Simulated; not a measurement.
# Li started in the widest void in perovskite SrZrO3, 41 atoms, charge +1, part 2 of 2

unnamed code, PAW. The steps go on from the part before.

## 3. HSE06 on the final geometry

Input file in.yaml:

```yaml
crystal:
  lattice:
    - [8.260000, 0.000000, 0.000000]
    - [0.000000, 8.260000, 0.000000]
    - [0.000000, 0.000000, 8.260000]
  atoms:
    - { symbol: Sr, position: [0.986886, 0.995213, 0.993778] }
    - { symbol: Sr, position: [0.995319, 0.004420, 0.484860] }
    - { symbol: Sr, position: [0.013479, 0.505634, 0.006653] }
    - { symbol: Sr, position: [0.005036, 0.496389, 0.515576] }
    - { symbol: Sr, position: [0.489160, 0.999363, 0.983049] }
    - { symbol: Sr, position: [0.478351, 0.044243, 0.482725] }
    - { symbol: Sr, position: [0.511206, 0.501456, 0.017385] }
    - { symbol: Sr, position: [0.522058, 0.456613, 0.517721] }
    - { symbol: Zr, position: [0.244611, 0.255137, 0.244384] }
    - { symbol: Zr, position: [0.247552, 0.254737, 0.753907] }
    - { symbol: Zr, position: [0.250086, 0.752057, 0.248416] }
    - { symbol: Zr, position: [0.251356, 0.753007, 0.749439] }
    - { symbol: Zr, position: [0.752820, 0.246100, 0.246530] }
    - { symbol: Zr, position: [0.755747, 0.245690, 0.756071] }
    - { symbol: Zr, position: [0.748993, 0.747829, 0.250993] }
    - { symbol: Zr, position: [0.750260, 0.748776, 0.751999] }
    - { symbol: O, position: [0.278758, 0.297947, 0.999563] }
    - { symbol: O, position: [0.224240, 0.220112, 0.499085] }
    - { symbol: O, position: [0.279184, 0.716389, 0.998696] }
    - { symbol: O, position: [0.249644, 0.800222, 0.498014] }
    - { symbol: O, position: [0.721623, 0.202847, 0.000870] }
    - { symbol: O, position: [0.776121, 0.280665, 0.501347] }
    - { symbol: O, position: [0.721148, 0.784400, 0.001713] }
    - { symbol: O, position: [0.750718, 0.700584, 0.502399] }
    - { symbol: O, position: [0.999052, 0.203963, 0.221563] }
    - { symbol: O, position: [0.001305, 0.296833, 0.778881] }
    - { symbol: O, position: [0.997957, 0.789196, 0.234080] }
    - { symbol: O, position: [0.002391, 0.711620, 0.766320] }
    - { symbol: O, position: [0.499216, 0.281216, 0.279337] }
    - { symbol: O, position: [0.501143, 0.219594, 0.721097] }
    - { symbol: O, position: [0.497728, 0.701101, 0.279950] }
    - { symbol: O, position: [0.502617, 0.799727, 0.720435] }
    - { symbol: O, position: [0.290439, 0.002800, 0.216522] }
    - { symbol: O, position: [0.220580, 0.005107, 0.794647] }
    - { symbol: O, position: [0.196374, 0.502016, 0.274259] }
    - { symbol: O, position: [0.282782, 0.504649, 0.703033] }
    - { symbol: O, position: [0.717569, 0.996161, 0.297379] }
    - { symbol: O, position: [0.803952, 0.998791, 0.726147] }
    - { symbol: O, position: [0.779770, 0.495702, 0.205769] }
    - { symbol: O, position: [0.709914, 0.498005, 0.783877] }
    - { symbol: Li, position: [0.500105, 0.750429, 0.500188] }
  symmetry: { detect: false }
kpoints:
  mp_grid: { grid: [1, 1, 1], shift: [0.25, 0.25, 0.25] }
hamiltonian:
  xc: hse06
total_charge: 1
scf:
  occupations: { method: fermi_dirac, width: 0.01 }
output:
  forces: true
  eigenvalues: true
  populations: true
  charged_corrections: { epsilon: 30 }
  eigenstates: { kpoints: [[0.25, 0.25, 0.25]], e_range: [-6.0, 6.0], localisation: true }
```

The run is started by

```
> dft run in.yaml --threads 8 --pin off --max-ram 17100MiB --runs-dir r --events-out ev --progress --plain
```

Standard output:

```text
Pseudopotentials: kind: paw
Functional definition: HSE06
  parameter a = 0.25
  parameter omega = 0.11/bohr
  exchange = pbe_x - a*pbe_x_sr(omega) + a*exact_x_sr(omega)
  correlation = pbe_c
Crystal: 41 atoms, lattice volume = 563.560 Å³
Basis set: ecut = 420 eV, 11067 PW (Γ), exchange–correlation on 120×120×120 points (8 copies of the dense FFT grid, shifted against one another)
Bands: 202, of which v1, the nominal top of the filled ones, is band 161 counted from 1 (160 counted from 0)
Symmetry: 1 space group operations
k-points: 1
Non-local potential: Sr, projectors of the file, l = 0: 3, l = 1: 2, l = 2: 2
Non-local potential: Zr, projectors of the file, l = 0: 3, l = 1: 2, l = 2: 2, l = 3: 2
Non-local potential: O, projectors of the file, l = 0: 2, l = 1: 2, l = 2: 1
Non-local potential: Li, projectors of the file, l = 0: 3, l = 1: 2, l = 2: 1
PAW form: soft (Blöchl's): semilocal exchange-correlation on the pseudo side does not see the compensation charge
PAW frozen core: Sr, regenerated for the run's functional, and the local potential with it (the file was generated under x = pbe(κ = 0.804, μ = 0.2195149727645171), c = pbe(β = 0.06672455060314922))
PAW frozen core: Zr, regenerated for the run's functional, and the local potential with it (the file was generated under x = pbe(κ = 0.804, μ = 0.2195149727645171), c = pbe(β = 0.06672455060314922))
PAW frozen core: O, regenerated for the run's functional, and the local potential with it (the file was generated under x = pbe(κ = 0.804, μ = 0.2195149727645171), c = pbe(β = 0.06672455060314922))
PAW one-centre angular grid: Sr, 110 points (default); XC on 64 Gauss nodes
PAW one-centre angular grid: Zr, 590 points (default); XC on 64 Gauss nodes
PAW one-centre angular grid: O, 110 points (default); XC on 96 Gauss nodes
PAW one-centre angular grid: Li, 110 points (default); XC on 96 Gauss nodes
Initial density: superposition of atomic densities (neutral atoms scaled as one to the charged cell's electrons: chi_scale 0, normalization atom), corrected by the library's trained network
Initial wavefunctions: pseudopotential atomic-orbital guess
Functional: x = pbe(κ = 0.804, μ = 0.2195149727645171), c = pbe(β = 0.06672455060314922), warm-up for x = pbe(κ = 0.804, μ = 0.2195149727645171) + 0.25 (exact − pbe) at short range (hse, ω = 0.20786987370883472 Å⁻¹), c = pbe(β = 0.06672455060314922); HSE06 as pw.x's `hse` composes it (authors' and Libxc's form: `xc: wpbeh`)
SCF iter   1: F=—  HF=-75730.673603 eV  |F-HF|=—  |Δ(HF+E_count)|=         —  Δρ=5.29e-3  dr2=1.26e-1  ethr=1.77e-3  ⟨swp⟩=18.0  Hψ=1049  notcnv=0
preconditioner: auto → none  [insulator: Δε(μ)=4.315 eV  Ē_g=16.190 eV  σ=0.010 eV  W_gap=1.00  n_scr=146 (ndim 8)  ℏωp=26.5 eV  f_vac=0.001  D(μ)=0.00/eV (n_scr^D=0)]
iter 2 solved again at ethr=1.04e-6 eV; its pass at ethr=3.91e-5 eV (dr2=3.35e-3 eV) is discarded
SCF iter   2: F=—  HF=-75730.651684 eV  |F-HF|=—  |Δ(HF+E_count)|=   2.19e-2  Δρ=9.38e-4  dr2=3.50e-3  ethr=1.04e-6  ⟨swp⟩=5.0  Hψ=1142  notcnv=0  defer=2
SCF iter   3: F=-75730.653088 eV  HF=-75730.652511 eV  |F-HF|=5.77e-4  |Δ(HF+E_count)|=   8.27e-4  Δρ=4.41e-4  dr2=5.48e-4  ethr=1.04e-6  ⟨swp⟩=7.0  Hψ=478  notcnv=0  defer=1
SCF 1 stopped early in 3 iterations: F = -75730.653088 eV  dr2 = 5.48e-4
Initial density: handed on by an earlier stage of this run
Initial wavefunctions: those handed on with the density
Functional: x = pbe(κ = 0.804, μ = 0.2195149727645171) + 0.25 (exact − pbe) at short range (hse, ω = 0.20786987370883472 Å⁻¹), c = pbe(β = 0.06672455060314922); HSE06 as pw.x's `hse` composes it (authors' and Libxc's form: `xc: wpbeh`)
Exchange kernel: α = 0.2500, screened, ω = 0.2079 Å⁻¹, Wigner–Seitz truncation, v(0) = 798.7033 eV·Å³, q-mesh 1×1×1, nearest image of the exchange supercell L = 8.26 Å, pair-density grid 40×40×40, without the augmentation charges, whose exchange is taken in its separable form (sized by the pseudopotential files, 60×60×60 at the most)
Frozen-core exchange: fock
SCF iter   1: F=—  HF=-75767.243753 eV  |F-HF|=—  |Δ(HF+E_count)|=         —  Δρ=1.09e-2  dr2=1.09e0  ethr=1.70e-6  ⟨swp⟩=10.0  Hψ=1014  notcnv=0
preconditioner: auto → none  [insulator: Δε(μ)=6.166 eV  Ē_g=18.606 eV  σ=0.010 eV  W_gap=1.00  n_scr=146 (ndim 8)  ℏωp=26.5 eV  f_vac=0.001  D(μ)=0.00/eV (n_scr^D=0)]
SCF iter   2: F=—  HF=-75766.962283 eV  |F-HF|=—  |Δ(HF+E_count)|=   2.81e-1  Δρ=9.06e-3  dr2=3.35e-1  ethr=1.70e-6  ⟨swp⟩=7.0  Hψ=940  notcnv=0
SCF iter   3: F=—  HF=-75766.893283 eV  |F-HF|=—  |Δ(HF+E_count)|=   6.90e-2  Δρ=2.33e-3  dr2=3.80e-2  ethr=1.70e-6  ⟨swp⟩=5.0  Hψ=814  notcnv=0
SCF iter   4: F=—  HF=-75767.042931 eV  |F-HF|=—  |Δ(HF+E_count)|=   1.50e-1  Δρ=1.70e-3  dr2=2.14e-2  ethr=1.70e-6  ⟨swp⟩=4.0  Hψ=707  notcnv=0
SCF iter   5: F=—  HF=-75767.036399 eV  |F-HF|=—  |Δ(HF+E_count)|=   6.53e-3  Δρ=3.77e-4  dr2=7.95e-4  ethr=1.70e-6  ⟨swp⟩=4.0  Hψ=561  notcnv=0
SCF iter   6: F=—  HF=-75767.038003 eV  |F-HF|=—  |Δ(HF+E_count)|=   1.60e-3  Δρ=2.76e-4  dr2=4.47e-4  ethr=2.02e-7  ⟨swp⟩=4.0  Hψ=630  notcnv=0
SCF iter   7: F=-75767.037862 eV  HF=-75767.037906 eV  |F-HF|=4.37e-5  |Δ(HF+E_count)|=   9.75e-5  Δρ=8.91e-5  dr2=6.03e-5  ethr=1.37e-7  ⟨swp⟩=4.0  Hψ=445  notcnv=0
SCF 2 stopped early in 7 iterations: F = -75767.037862 eV  dr2 = 6.03e-5
  Residual-converged pass: ⟨swp⟩=5.0  Hψ=695  notcnv=0  max |occ|·‖R‖ = 5.0e-6 eV (tolerance 6.7e-6 eV)  dr2=6.32e-5  dr2_onsite=2.63e-6  max |Δocc| = 0.0e0
[... from here the SCF cycle lines were not kept, up to the last twenty ...]
hybrid outer 1: dexx = +1.688e-1 eV, tail = 1.85e-4 eV
SCF iter   1: F=—  HF=-75767.037006 eV  |F-HF|=—  |Δ(HF+E_count)|=         —  Δρ=3.45e-5  dr2=4.49e-6  ethr=2.87e-7  ⟨swp⟩=6.0  Hψ=488  notcnv=0
preconditioner: auto → none  [insulator: Δε(μ)=5.868 eV  Ē_g=15.340 eV  σ=0.010 eV  W_gap=1.00  n_scr=146 (ndim 8)  ℏωp=24.2 eV  f_vac=0.001  D(μ)=0.00/eV (n_scr^D=0)]
SCF iter   2: F=—  HF=-75767.037007 eV  |F-HF|=—  |Δ(HF+E_count)|=   1.47e-6  Δρ=1.63e-5  dr2=1.32e-6  ethr=1.20e-9  ⟨swp⟩=4.0  Hψ=557  notcnv=0
SCF iter   3: F=—  HF=-75767.037013 eV  |F-HF|=—  |Δ(HF+E_count)|=   5.29e-6  Δρ=2.23e-5  dr2=2.64e-6  ethr=2.00e-10  ⟨swp⟩=5.0  Hψ=618  notcnv=0
SCF iter   4: F=—  HF=-75767.037012 eV  |F-HF|=—  |Δ(HF+E_count)|=   6.37e-7  Δρ=4.59e-6  dr2=1.52e-7  ethr=2.00e-10  ⟨swp⟩=4.0  Hψ=530  notcnv=0
SCF iter   5: F=—  HF=-75767.037012 eV  |F-HF|=—  |Δ(HF+E_count)|=   3.42e-8  Δρ=1.18e-6  dr2=7.55e-9  ethr=3.75e-11  ⟨swp⟩=3.0  Hψ=467  notcnv=0
SCF iter   6: F=-75767.037012 eV  HF=-75767.037012 eV  |F-HF|=2.04e-10  |Δ(HF+E_count)|=  2.18e-10  Δρ=4.34e-7  dr2=3.23e-9  ethr=3.96e-12 (applied; sched 1.48e-12)  ⟨swp⟩=3.0  Hψ=426  notcnv=0
SCF 3 converged in 6 iterations: F = -75767.037012 eV  dr2 = 3.23e-9
  Residual-converged pass: ⟨swp⟩=3.0  Hψ=367  notcnv=0  max |occ|·‖R‖ = 1.7e-6 eV (tolerance 1.8e-6 eV)  dr2=3.26e-9  dr2_onsite=8.37e-11  max |Δocc| = 0.0e0
hybrid outer 2: dexx = +5.214e-6 eV, tail = 1.57e-8 eV, Δε = 2.02e-3 eV (about 2.02e-5 eV left of the loop's levels), ΔF = 5.35e-3 eV/Å (tail 3.94e-4)
NSCF: frozen V_eff on 1 k-points
hybrid SCF converged: 2 outer / 13 inner (+3 warm-up), last move |dexx| = 5.21e-6 eV, tail = 1.57e-8 eV
Stability not checked: this state was not tested for a lower state beside it, because the functional holds exact exchange (a hybrid, or Hartree-Fock), whose exchange loop this test does not read (fock_operator; see scf.lower_state_search)
Free energy (F): -75767.037012 eV
Harris-Foulkes:  -75767.037012 eV  (|F-HF|=2.04e-10)
Internal energy: -75767.037012 eV  (E = F + TS)
E sigma→0 (E₀):  -75767.037012 eV
Fermi energy:    10.712262 eV
--- Per-component energies (eV) ---
  E_band       = -1995.553982
  E_kinetic    = 8899.387816
  E_local      = -17862.543710  (includes V_loc(G=0)·N_el)
  E_nonlocal   = 3289.487654
  E_hartree    = 5621.070568
  E_xc         = -3594.601602
  E_vxc        = -4084.221668  (∫ρ·V_xc dr)
  E_exx        = -919.441603  (= α·E_x^exact, valence–valence)
  E_paw        = -48999.970913  (= ΣΔE_a)
  E_vpaw       = -1640.980885  (= ΣTr[D̂ρ^β])
  E_aug_tail   = 0.058538  (compensation charges beyond the density's cutoff)
  E_ewald      = -22193.715010
  E_core_change = -6.768753  (= ΣΔE_core)
  E_smearing   = -0.000000  (= −TS)
  E_closure    = 0.000004  (closes the sum)
  E_deformation_potential = 19.473324  (in the stress; not in F)
  Σ components = -75767.037012   (vs F -75767.037012, Δ=0.00e0)
--- Forces (eV/Å), atoms counted from 1 ---
  atom   1  Sr     0.01625276    -0.00544252     0.00232935
  atom   2  Sr     0.00337228    -0.00601522     0.01557227
  atom   3  Sr    -0.01622125     0.00506099    -0.00251386
  atom   4  Sr    -0.00316765     0.00653567    -0.01530968
  atom   5  Sr     0.00929387     0.00818775     0.02069880
  atom   6  Sr     0.02483229    -0.07751951     0.01959507
  atom   7  Sr    -0.00974309    -0.00782187    -0.02049586
  atom   8  Sr    -0.02501960     0.07698805    -0.01973433
  atom   9  Zr    -0.01603411    -0.00426402    -0.02241747
  atom  10  Zr    -0.01441392     0.00525459     0.02520911
  atom  11  Zr    -0.01298472    -0.00698142    -0.00321007
  atom  12  Zr     0.00060078     0.00430767     0.00923668
  atom  13  Zr     0.01401734    -0.00675149    -0.02558494
  atom  14  Zr     0.01658878     0.00287559     0.02070970
  atom  15  Zr    -0.00068961    -0.00473319    -0.00992516
  atom  16  Zr     0.01281045     0.00715618     0.00239432
  atom  17  O     -0.04026677    -0.07296016    -0.00636508
  atom  18  O      0.01846071     0.04361331     0.00389415
  atom  19  O     -0.04181137     0.05000919    -0.01054761
  atom  20  O      0.03470531    -0.09051644     0.00112073
  atom  21  O      0.03971521     0.07340416     0.00648893
  atom  22  O     -0.01864769    -0.04225647    -0.00414646
  atom  23  O      0.04216771    -0.04979299     0.01096051
  atom  24  O     -0.03477882     0.09022956    -0.00184757
  atom  25  O      0.00007370     0.08269449     0.02123898
  atom  26  O      0.00032495    -0.08199604    -0.02110524
  atom  27  O      0.00199122    -0.05687248     0.01998013
  atom  28  O     -0.00196034     0.05690239    -0.01990851
  atom  29  O     -0.00671839    -0.02421137    -0.03276052
  atom  30  O      0.00701983     0.02533530     0.03346115
  atom  31  O     -0.01129110     0.09019494     0.06272891
  atom  32  O      0.01131973    -0.09106190    -0.06175853
  atom  33  O     -0.03953113    -0.00963396     0.03411110
  atom  34  O      0.02040898     0.01285285    -0.05185039
  atom  35  O      0.07147662    -0.00703964    -0.01420491
  atom  36  O     -0.02773622     0.02456201     0.05033491
  atom  37  O      0.02786795    -0.02454824    -0.05044320
  atom  38  O     -0.07096912     0.00752263     0.01493931
  atom  39  O     -0.02039105    -0.01266668     0.05234266
  atom  40  O      0.03915286     0.00989785    -0.03364557
  atom  41  Li    -0.00008001    -0.00058011     0.00038847
  max |Σ_I F_I| component: 8.06e-5 eV/Å
--- Charged-cell corrections in eV (Makov–Payne, q = +1.000 e, ε = 30.000) ---
  F (periodic)     = -75767.037012  (uncorrected; the corrections below are reported, never added to it)
  E_corr1          = +0.082438  (monopole, q²α_M/2εL)
  F Makov-Payne    = -75766.954574  (F + E_corr1; no measured alignment; for a localised charge, not one spread in a band: unchecked)
--- Band table (eV) ---
  k-point 0: bands = ["-41.9020", "-41.9013", "-41.8773", "-41.8767", "-41.8715", "-41.8699", "-41.8629", "-41.8613", "-38.8311", "-26.4632", "-26.4291", "-26.4226", "-26.4146", "-26.3351", "-26.3273", "-26.2670", "-26.2595", "-18.9421", "-18.9318", "-18.9290", "-18.9241", "-18.9182", "-18.9134", "-18.9129", "-18.9092", "-18.8535", "-18.8518", "-18.8388", "-18.8310", "-18.7202", "-18.7129", "-18.7082", "-18.7025", "-18.6987", "-18.6953", "-18.6923", "-18.6775", "-18.6517", "-18.6494", "-18.6340", "-18.6315", "-10.1943", "-10.1557", "-10.0815", "-10.0176", "-9.8927", "-9.8409", "-9.7373", "-9.6593", "-9.6135", "-9.5954", "-9.5013", "-9.4655", "-9.2541", "-9.2367", "-9.1629", "-9.1425", "-9.1033", "-9.0830", "-9.0669", "-8.9873", "-8.8784", "-8.8576", "-8.8438", "-8.8299", "-7.3295", "-7.3189", "-7.2066", "-7.1555", "-7.1384", "-7.1274", "-7.1081", "-7.0903", "-7.0763", "-7.0519", "-7.0263", "-6.9834", "-6.9710", "-6.9464", "-6.9096", "-6.8924", "-6.8527", "-6.8163", "-6.7976", "-6.7289", "-6.6978", "-6.6685", "-6.6325", "-6.5928", "4.1214", "4.1726", "4.2495", "4.2793", "4.2908", "4.3139", "4.3380", "4.3781", "4.3996", "4.4248", "4.4576", "4.5076", "4.5852", "4.6108", "4.6285", "4.7415", "4.8883", "4.9260", "4.9947", "5.1229", "5.2201", "5.3234", "5.3997", "5.4741", "5.5321", "5.5890", "5.6156", "5.6419", "5.6691", "5.6814", "5.7371", "5.7831", "5.8631", "5.8769", "5.9021", "5.9616", "6.0088", "6.0277", "6.0611", "6.3378", "6.4122", "6.4612", "6.5117", "6.5490", "6.6160", "6.6714", "6.7224", "6.7784", "6.8192", "6.8587", "6.8684", "6.9502", "6.9653", "6.9845", "7.0095", "7.0306", "7.0667", "7.0757", "7.1070", "7.1194", "7.1794", "7.2015", "7.2874", "7.3021", "7.3461", "7.3703", "7.4713", "7.5287", "7.6588", "7.6713", "7.7366", "7.7779", "13.6468", "13.6822", "13.8039", "13.8788", "13.9526", "13.9774", "14.5603", "14.6141", "14.6839", "14.7173", "14.8109", "14.9001", "15.0602", "15.1006", "15.1530", "15.1995", "15.2576", "15.3105", "15.4720", "15.5673", "15.6842", "15.7359", "15.7794", "15.8287", "15.8481", "16.0885", "16.2678", "16.3864", "16.4250", "16.5209", "16.7917", "16.8294", "16.9083", "16.9974", "17.0256", "17.0901", "17.1682", "17.1731", "17.2960", "17.3474", "17.3808"]
--- Löwdin populations: 41 sites ---
  site symbol       q [e]
     0     Sr      8.2380
     1     Sr      8.2394
     2     Sr      8.2380
     3     Sr      8.2394
     4     Sr      8.2383
     5     Sr      8.2135
     6     Sr      8.2384
     7     Sr      8.2135
     8     Zr     10.5713
     9     Zr     10.5699
    10     Zr     10.5533
    11     Zr     10.5519
    12     Zr     10.5699
    13     Zr     10.5714
    14     Zr     10.5519
    15     Zr     10.5532
    16      O      6.9102
    17      O      6.9711
    18      O      6.9252
    19      O      6.9427
    20      O      6.9102
    21      O      6.9712
    22      O      6.9252
    23      O      6.9426
    24      O      6.9142
    25      O      6.9142
    26      O      6.9299
    27      O      6.9299
    28      O      6.9807
    29      O      6.9807
    30      O      6.9605
    31      O      6.9605
    32      O      6.9509
    33      O      6.9451
    34      O      6.9377
    35      O      6.9402
    36      O      6.9402
    37      O      6.9377
    38      O      6.9451
    39      O      6.9509
    40     Li      2.3035
  spilling = 0.008472 (of n_electrons = 322.000000)
```

It took 92 s on 8 threads of Arm Neoverse-V1, shared host; peak memory 2.4 GiB.

Top filled level 7.778 eV, lowest empty level 13.647 eV: 5.87 eV apart at the single k point (¼, ¼, ¼).

Frontier states and how far they spread:

| level (eV) | spin | filling | atoms sharing it | main element | its share | largest atom |
| --- | --- | --- | --- | --- | --- | --- |
| -0.12 | both | 2.00 | 24.6 | O | 0.96 | – |
| -0.11 | both | 2.00 | 23.3 | O | 0.95 | – |
| -0.04 | both | 2.00 | 17.5 | O | 0.96 | – |
| 0.00 | both | 2.00 | 17.7 | O | 0.96 | – |
| 5.87 | both | 0.00 | 16.3 | Zr | 0.58 | Zr9 (0.11) |
| 5.90 | both | 0.00 | 15.8 | Zr | 0.61 | Zr12 (0.12) |
| 6.03 | both | 0.00 | 19.7 | Zr | 0.60 | – |
| 6.10 | both | 0.00 | 17.9 | Zr | 0.64 | – |

The largest force by HSE06 is 0.11 eV/Å, on O32: the geometry is not this level's minimum.

## 4. Summary of results

This closing draws on all 2 parts.

```
             level                  time  top filled to lowest empty (eV)
PBEsol, relaxation  56 s (8 CPU threads)                             4.22
             HSE06  92 s (8 CPU threads)                             5.87
```

```
     quantity                              value
   relaxation  11 recorded steps, 4.34 eV gained
largest shift                       0.52 Å (O35)
```

**What this shows.** Relaxation gains 4.34 eV, with shifts up to 0.52 Å (O35). At the same k points, PBEsol gives a spacing 1.65 eV smaller than the 5.87 eV of HSE06. In a defect cell this spacing can involve defect levels, so it need not be the gap.
